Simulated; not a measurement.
# A Sn vacancy in rutile SnO2, 71 atoms, charge −4, part 2 of 2

PAW. Earlier steps stand in the parts before.

## (5) Single point with HSE06

Contents of in.yaml:

```yaml
crystal:
  lattice:
    - [9.538092, 0.000000, 0.000000]
    - [0.000000, 9.538092, 0.000000]
    - [0.000000, 0.000000, 9.636303]
  atoms:
    - { symbol: Sn, position: [0.999656, 0.000231, 0.999648] }
    - { symbol: Sn, position: [0.994201, 0.994785, 0.328459] }
    - { symbol: Sn, position: [0.995624, 0.996204, 0.672240] }
    - { symbol: Sn, position: [0.002914, 0.500544, 0.999862] }
    - { symbol: Sn, position: [0.999166, 0.501235, 0.333269] }
    - { symbol: Sn, position: [0.999716, 0.501975, 0.666140] }
    - { symbol: Sn, position: [0.499968, 0.003497, 0.999861] }
    - { symbol: Sn, position: [0.500661, 0.999738, 0.333268] }
    - { symbol: Sn, position: [0.501389, 0.000297, 0.666140] }
    - { symbol: Sn, position: [0.501795, 0.502371, 0.004350] }
    - { symbol: Sn, position: [0.454618, 0.455199, 0.470765] }
    - { symbol: Sn, position: [0.251443, 0.252020, 0.161897] }
    - { symbol: Sn, position: [0.227178, 0.227756, 0.498676] }
    - { symbol: Sn, position: [0.262570, 0.263150, 0.825470] }
    - { symbol: Sn, position: [0.256555, 0.744942, 0.166031] }
    - { symbol: Sn, position: [0.246103, 0.760530, 0.500916] }
    - { symbol: Sn, position: [0.256579, 0.744750, 0.835245] }
    - { symbol: Sn, position: [0.744365, 0.257133, 0.166044] }
    - { symbol: Sn, position: [0.759948, 0.246685, 0.500921] }
    - { symbol: Sn, position: [0.744172, 0.257159, 0.835236] }
    - { symbol: Sn, position: [0.745328, 0.745907, 0.171486] }
    - { symbol: Sn, position: [0.737163, 0.737741, 0.502219] }
    - { symbol: Sn, position: [0.746364, 0.746944, 0.831952] }
    - { symbol: O, position: [0.155011, 0.155593, 0.994075] }
    - { symbol: O, position: [0.147319, 0.147901, 0.322333] }
    - { symbol: O, position: [0.149598, 0.150179, 0.676742] }
    - { symbol: O, position: [0.141211, 0.662702, 0.001382] }
    - { symbol: O, position: [0.149175, 0.657349, 0.336538] }
    - { symbol: O, position: [0.147923, 0.659431, 0.664736] }
    - { symbol: O, position: [0.662124, 0.141800, 0.001381] }
    - { symbol: O, position: [0.656770, 0.149750, 0.336544] }
    - { symbol: O, position: [0.658839, 0.148510, 0.664731] }
    - { symbol: O, position: [0.655803, 0.656385, 0.001985] }
    - { symbol: O, position: [0.653380, 0.653985, 0.332964] }
    - { symbol: O, position: [0.655394, 0.655965, 0.671814] }
    - { symbol: O, position: [0.345903, 0.346476, 0.999468] }
    - { symbol: O, position: [0.337358, 0.337939, 0.345814] }
    - { symbol: O, position: [0.344911, 0.345481, 0.634181] }
    - { symbol: O, position: [0.339230, 0.862301, 0.000810] }
    - { symbol: O, position: [0.335566, 0.862272, 0.330238] }
    - { symbol: O, position: [0.336043, 0.862844, 0.670801] }
    - { symbol: O, position: [0.861720, 0.339801, 0.000810] }
    - { symbol: O, position: [0.861709, 0.336134, 0.330243] }
    - { symbol: O, position: [0.862265, 0.336629, 0.670797] }
    - { symbol: O, position: [0.845172, 0.845749, 0.001230] }
    - { symbol: O, position: [0.845841, 0.846416, 0.337330] }
    - { symbol: O, position: [0.847241, 0.847818, 0.664302] }
    - { symbol: O, position: [0.104539, 0.408081, 0.167925] }
    - { symbol: O, position: [0.093997, 0.399889, 0.498886] }
    - { symbol: O, position: [0.107373, 0.410638, 0.829934] }
    - { symbol: O, position: [0.095886, 0.900279, 0.165208] }
    - { symbol: O, position: [0.099134, 0.914077, 0.500169] }
    - { symbol: O, position: [0.095725, 0.899402, 0.834983] }
    - { symbol: O, position: [0.595168, 0.397820, 0.165101] }
    - { symbol: O, position: [0.643722, 0.415355, 0.507626] }
    - { symbol: O, position: [0.596758, 0.397181, 0.847414] }
    - { symbol: O, position: [0.593149, 0.903605, 0.166735] }
    - { symbol: O, position: [0.596626, 0.906724, 0.500038] }
    - { symbol: O, position: [0.593139, 0.904445, 0.834294] }
    - { symbol: O, position: [0.407499, 0.105114, 0.167927] }
    - { symbol: O, position: [0.399307, 0.094570, 0.498879] }
    - { symbol: O, position: [0.410057, 0.107952, 0.829936] }
    - { symbol: O, position: [0.397238, 0.595739, 0.165101] }
    - { symbol: O, position: [0.414760, 0.644291, 0.507674] }
    - { symbol: O, position: [0.396596, 0.597330, 0.847419] }
    - { symbol: O, position: [0.899697, 0.096461, 0.165203] }
    - { symbol: O, position: [0.913494, 0.099712, 0.500172] }
    - { symbol: O, position: [0.898820, 0.096303, 0.834984] }
    - { symbol: O, position: [0.903021, 0.593722, 0.166739] }
    - { symbol: O, position: [0.906142, 0.597202, 0.500032] }
    - { symbol: O, position: [0.903863, 0.593717, 0.834297] }
  symmetry: { detect: false }
kpoints:
  mp_grid: { grid: [1, 1, 1], shift: [0.25, 0.25, 0.25] }
hamiltonian:
  xc: hse06
total_charge: -4
scf:
  occupations: { method: fermi_dirac, width: 0.01 }
output:
  forces: true
  eigenvalues: true
  populations: true
  charged_corrections: { epsilon: 12 }
  eigenstates: { kpoints: [[0.25, 0.25, 0.25]], e_range: [-6.0, 6.0], localisation: true }
```

Launch:

```bash
$ dft run in.yaml --threads 8 --pin off --max-ram 118750MiB --runs-dir r --events-out ev --progress --plain --backend cuda --devices 0,
```

From the report of the run (the log itself wasn't saved):

```tsv
item	value
plane waves	17113
k points	1
bands	378
electrons	614
SCF iterations	21
outer exchange loops	3
free energy (eV)	-165827.2387
E at zero smearing (eV)	-165827.2387
Fermi energy (eV)	9.776
largest force (eV/Å)	0.557 on atom 35
monopole term (eV)	2.846
```

It took 27 s on 1 × NVIDIA GB300 Max-Q with 8 threads of Arm Neoverse-V2, shared host; peak host memory 3.5 GiB.

Spacing of the frontier levels at the single k point (¼, ¼, ¼): 2.98 eV (8.288 to 11.264 eV). This point lies off Γ, so the spacing can exceed the gap by much.

The states next to the gap (eigenstates.tsv), from the top filled level:

```tsv
level (eV)	spin	filling	atoms sharing it	main element	its share	largest atom
-0.57	both	2.00	8.2	O	0.96	O54 (0.22)
-0.40	both	2.00	5.5	O	0.97	O54 (0.27)
-0.33	both	2.00	6.2	O	0.96	O65 (0.26)
-0.25	both	2.00	5.5	O	0.97	O56 (0.28)
0.00	both	2.00	5.0	O	0.96	O56 (0.28)
2.98	both	0.00	61.6	O	0.60	–
```

## (6) Results

What follows sums up all 2 parts.

```
                   level         time  top filled to lowest empty (eV)
      PBEsol, relaxation  5.9 s (GPU)                             1.80
                   HSE06   26 s (GPU)                             3.39
HSE06, at the band's top   27 s (GPU)                             2.98
```

| quantity | value |
| --- | --- |
| relaxation | 4 recorded steps, 2.99 eV gained |
| largest shift | 0.16 Å (O55) |
| barrier forwards, backwards | 2.84, 2.84 eV |
| jump | Sn by 3.04 Å |
| band iterations | 54 |
| top less start by HSE06 | 3.02 eV |

Relaxation gains 2.99 eV, with shifts up to 0.16 Å (O55). Part of this undoes the random shake of the start. The PBEsol barrier is 2.84 eV forwards and 2.84 eV back, about 110 times kT at 300 K, without charge corrections. The cell's size and k points aren't converged for it. The top is a first-order saddle. On the same two geometries HSE06 gives 3.02 eV. At the same k points, PBEsol gives a spacing 1.59 eV smaller than the 3.39 eV of HSE06. In a defect cell this spacing can involve defect levels, so it need not be the gap.
